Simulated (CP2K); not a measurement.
**GFN1-xTB run of CH7NSn (SMILES N[CH2][SnH3])**

Aim: the energy difference between two shapes of CH7NSn at GFN1-xTB, from 2 runs. 

Program for the calculation: CP2K 2026.2.

2 further runs of the same task are left out: 1 that didn't finish, 1 set aside as unsound or not needed.

## (1) The system as given

CH7NSn: 10 atoms, total charge 0, spin state singlet. SMILES: `N[CH2][SnH3]`. Geometry: a GFN2-xTB relaxation, a rough one for these elements and not checked as a minimum. This is one conformer, not always the lowest.

Bond lengths: N1–C2 1.444 Å, C2–Sn3 2.183 Å, N1–H4 1.013 Å, N1–H5 1.014 Å, C2–H6 1.088 Å, C2–H7 1.096 Å, Sn3–H8 1.667 Å, Sn3–H9 1.670 Å, Sn3–H10 1.658 Å. Some angles: N1–C2–Sn3 108.9°, N1–C2–H6 108.6°, N1–C2–H7 114.2°, Sn3–C2–H6 107.7°, Sn3–C2–H7 109.8°, C2–N1–H4 110.3°, C2–N1–H5 110.6°, C2–Sn3–H8 111.0°, C2–Sn3–H9 114.0°, C2–Sn3–H10 111.5°.

## (2) Energy and forces at GFN1-xTB

Contents of gas.inp:

```
&GLOBAL
  PROJECT gas
  RUN_TYPE ENERGY_FORCE
  PRINT_LEVEL MEDIUM
&END
&FORCE_EVAL
  METHOD QUICKSTEP
  &DFT
    &QS
      METHOD XTB
      EPS_DEFAULT 1.0E-10
      &XTB
        GFN_TYPE 1
        CHECK_ATOMIC_CHARGES F
      &END
    &END
    &POISSON
      PERIODIC NONE
      POISSON_SOLVER ANALYTIC
    &END
    &SCF
      SCF_GUESS ATOMIC
      EPS_SCF 1.0E-07
      MAX_SCF 100
      ADDED_MOS 2
      &DIAGONALIZATION
        ALGORITHM STANDARD
      &END
      &MIXING
        METHOD DIRECT_P_MIXING
        ALPHA 0.4
      &END
      &SMEAR ON
        METHOD FERMI_DIRAC
        ELECTRONIC_TEMPERATURE [K] 300
      &END
    &END
    # extra output
    &PRINT
      &MOMENTS
        PERIODIC F
        REFERENCE COM
        MAX_MOMENT 1
      &END
      &MO ON
        ENERGIES T
        OCCUPATION_NUMBERS T
        NDIGITS 6
        &EACH
          QS_SCF 0
        &END
        ADD_LAST NUMERIC
      &END
      &HIRSHFELD OFF
      &END
    &END
  &END
  &SUBSYS
    &CELL
      ABC 15.6 15.9 16.5
      PERIODIC NONE
    &END
    &COORD
      N      6.660325     8.476060     6.560280
      C      6.903335     8.942460     7.905140
      Sn     8.185095     7.504810     8.933130
      H      6.008995     7.699950     6.569900
      H      6.251165     9.212590     5.996220
      H      7.440355     9.887830     7.853100
      H      5.993255     9.115240     8.491310
      H      7.449445     6.012170     9.030120
      H      8.560525     7.932000    10.503780
      H      9.606745     7.263900     8.115430
    &END
  &END
  # extra output
  &PRINT
    &FORCES ON
    &END
  &END
&END
```

On the command line:

```sh
$ OMP_NUM_THREADS=1 cp2k.psmp -i gas.inp > gas.out 2>&1
```

Log:

```text
CP2K| version string:                                       CP2K version 2026.2
[...]
 GLOBAL| Method name                                                        CP2K
[...]
 GLOBAL| Run type                                                   ENERGY_FORCE
[...]
                             - Atoms:                                         10
[...]
                             - Spherical basis functions:                     31
[...]
 Number of electrons:                                                         20
[...]
     1 P_Mix/Diag. 0.40E+00    0.0     0.26169346       -11.5263380972 -1.15E+01
[...]
    12 DIIS/Diag.  0.10E-06    0.0     0.00000007       -11.5515514425 -2.66E-14
  *** SCF run converged in    12 steps ***
[...]
  Fermi energy:                                                -0.22413312723861
[...]
 TB_DIPOLE| Moment [Debye]         -0.55263664       0.11229901       0.28041242
 TB_DIPOLE| Derivative [a.u.]       0.00000000       0.00000000       0.00000000
[...]
 ENERGY| Total FORCE_EVAL ( QS ) energy [hartree]            -11.551551442527064
 FORCES| Atomic forces [hartree/bohr]
 FORCES|   Atom     x               y               z               |f|
 FORCES|      1 -1.74384175E-03 -5.63424699E-03 -5.27703298E-03   7.91408872E-03
 FORCES|      2  5.72031781E-03  1.54495198E-04  1.12248128E-02   1.25992987E-02
 FORCES|      3 -6.75505994E-03  3.74596999E-03 -3.77480621E-03   8.59722559E-03
 FORCES|      4  1.37297220E-03 -2.21375719E-04  1.78137878E-03   2.25994916E-03
 FORCES|      5  4.37070001E-04  1.85602390E-03  1.51334052E-03   2.43434888E-03
 FORCES|      6 -1.57846278E-05  6.19227929E-04 -3.89136644E-04   7.31518769E-04
 FORCES|      7 -7.41219270E-04 -5.11557567E-04 -3.40733708E-03   3.52435003E-03
 FORCES|      8 -2.12070362E-04 -2.95586359E-04 -2.74974494E-04   4.56022047E-04
 FORCES|      9  3.58647515E-04  1.60885953E-04 -4.72427958E-04   6.14573433E-04
 FORCES|     10  1.57896843E-03  1.26163664E-04 -9.23816716E-04   1.83371097E-03
 FORCES| Sum     1.70219741E-16 -2.28766658E-16  1.42030485E-17
 FORCES| Total atomic force                                       2.85500737E-16
[...]
```

It took 1.2 s on 1 thread of AMD EPYC 7R43 (Zen 3), shared host; peak memory 0.19 GiB.

## (3) The distorted shape

Contents of job.inp:

```
&GLOBAL
   PROJECT_NAME job
   RUN_TYPE ENERGY_FORCE
   PRINT_LEVEL MEDIUM
&END GLOBAL

&FORCE_EVAL
   METHOD QS
   &DFT
      CHARGE 0
      MULTIPLICITY 1
      &QS
         METHOD XTB
         EPS_DEFAULT 1.0E-10
         &XTB
            GFN_TYPE 1
            CHECK_ATOMIC_CHARGES F
         &END XTB
      &END QS
      &POISSON
         PERIODIC NONE
         POISSON_SOLVER ANALYTIC
      &END POISSON
      &SCF
         SCF_GUESS ATOMIC
         EPS_SCF 1.0E-07
         MAX_SCF 100
         ADDED_MOS 2
         &DIAGONALIZATION
            ALGORITHM STANDARD
         &END DIAGONALIZATION
         &MIXING
            METHOD DIRECT_P_MIXING
            ALPHA 0.4
         &END MIXING
         &SMEAR ON
            METHOD FERMI_DIRAC
            ELECTRONIC_TEMPERATURE [K] 300
         &END SMEAR
      &END SCF
      &PRINT
         &MOMENTS
            PERIODIC F
            REFERENCE COM
            MAX_MOMENT 1
         &END MOMENTS
         &MO ON
            ENERGIES T
            OCCUPATION_NUMBERS T
            NDIGITS 6
            &EACH
               QS_SCF 0
            &END EACH
            ADD_LAST NUMERIC
         &END MO
         &HIRSHFELD OFF
         &END HIRSHFELD
      &END PRINT
   &END DFT
   &SUBSYS
      &CELL
         ABC [angstrom] 15.8 15.7 16.5
         PERIODIC NONE
      &END CELL
      &COORD
         N      6.674310     8.466980     6.530098
         C      6.995366     8.819487     7.831400
         Sn     8.315781     7.345522     9.032756
         H      6.093911     7.544228     6.702198
         H      6.345471     9.119807     5.982618
         H      7.713399     9.680134     7.961826
         H      6.005432     9.097821     8.407506
         H      7.558279     6.019866     8.976548
         H      8.658683     7.849081    10.517381
         H      9.794568     7.135863     8.059401
      &END COORD
   &END SUBSYS
   &PRINT
      &FORCES ON
      &END FORCES
   &END PRINT
&END FORCE_EVAL
```

On the command line:

```sh
$ OMP_NUM_THREADS=1 cp2k.psmp -i job.inp -o job.out
```

Log:

```text
CP2K| version string:                                       CP2K version 2026.2
[...]
 GLOBAL| Method name                                                        CP2K
[...]
 GLOBAL| Run type                                                   ENERGY_FORCE
[...]
                             - Atoms:                                         10
[...]
                             - Spherical basis functions:                     31
[...]
 Number of electrons:                                                         20
[...]
     1 P_Mix/Diag. 0.40E+00    0.0     0.23841964       -11.4751875361 -1.15E+01
[...]
    13 DIIS/Diag.  0.64E-07    0.0     0.00000003       -11.5016139581 -1.26E-13
  *** SCF run converged in    13 steps ***
[...]
  Fermi energy:                                                -0.23359275490117
[...]
 TB_DIPOLE| Moment [Debye]         -0.42893868      -0.53014030       0.87582527
 TB_DIPOLE| Derivative [a.u.]       0.00000000       0.00000000       0.00000000
[...]
 ENERGY| Total FORCE_EVAL ( QS ) energy [hartree]            -11.501613958099107
 FORCES| Atomic forces [hartree/bohr]
 FORCES|   Atom     x               y               z               |f|
 FORCES|      1  2.65491379E-02 -1.55163815E-01  5.30073518E-02   1.66103719E-01
 FORCES|      2  9.30552890E-03  3.17974411E-02  7.99294749E-02   8.65239336E-02
 FORCES|      3  1.73999430E-02  5.10391765E-02 -5.44500094E-02   7.66326241E-02
 FORCES|      4  2.08477767E-02  5.10433820E-02 -2.82135729E-02   6.19359535E-02
 FORCES|      5 -4.91784190E-02  7.79529165E-02 -6.30825713E-02   1.11689681E-01
 FORCES|      6 -2.09294086E-02 -5.51973921E-03 -1.47348547E-02   2.61844154E-02
 FORCES|      7  3.44554203E-02 -7.21603409E-03 -8.98269123E-03   3.63309217E-02
 FORCES|      8 -2.28517083E-02 -4.99772828E-02  3.62378671E-03   5.50732348E-02
 FORCES|      9  4.39717017E-03  3.44238172E-03  1.58752960E-02   1.68288479E-02
 FORCES|     10 -1.99954411E-02  2.60157344E-03  1.70277901E-02   2.63918829E-02
 FORCES| Sum    -2.32452946E-16  3.03576608E-17  3.08780779E-16
 FORCES| Total atomic force                                       3.87687411E-16
[...]
```

Wall time 1.3 s (1 thread of AMD EPYC 7R43 (Zen 3), shared host); peak memory 0.19 GiB.

## (4) Summary of results

Level: GFN1-xTB.

| quantity | value |
| --- | --- |
| first shape: total energy | -11.55155 Eh |
| first shape: dipole moment (from atomic charges alone) | 0.63 D |
| first shape: HOMO energy | -10.58 eV |
| first shape: LUMO energy | -5.20 eV |
| first shape: HOMO–LUMO gap | 5.38 eV |
| first shape: dispersion energy | -7.02 kJ/mol |
| first shape: largest force on an atom | 0.648 eV/Å |
| distorted shape: total energy | -11.50161 Eh |
| distorted shape: dipole moment (from atomic charges alone) | 1.11 D |
| distorted shape: HOMO energy | -10.15 eV |
| distorted shape: LUMO energy | -5.46 eV |
| distorted shape: HOMO–LUMO gap | 4.69 eV |
| distorted shape: dispersion energy | -7.00 kJ/mol |
| distorted shape: largest force on an atom | 8.541 eV/Å |
| energy change with the atoms displaced | 1.359 eV |

What this shows: With the atoms displaced the energy rises by 1.36 eV (131 kJ/mol). The first shape isn't relaxed at this level, so the change isn't measured from a minimum. The largest force (first shape) is 0.65 eV/Å: the shape isn't a stationary point for this species at this level. The dipole (first shape) comes from point charges on the atoms alone, without atomic dipoles, so it is partial. The dipole (distorted shape) comes from point charges on the atoms alone, without atomic dipoles, so it is partial.
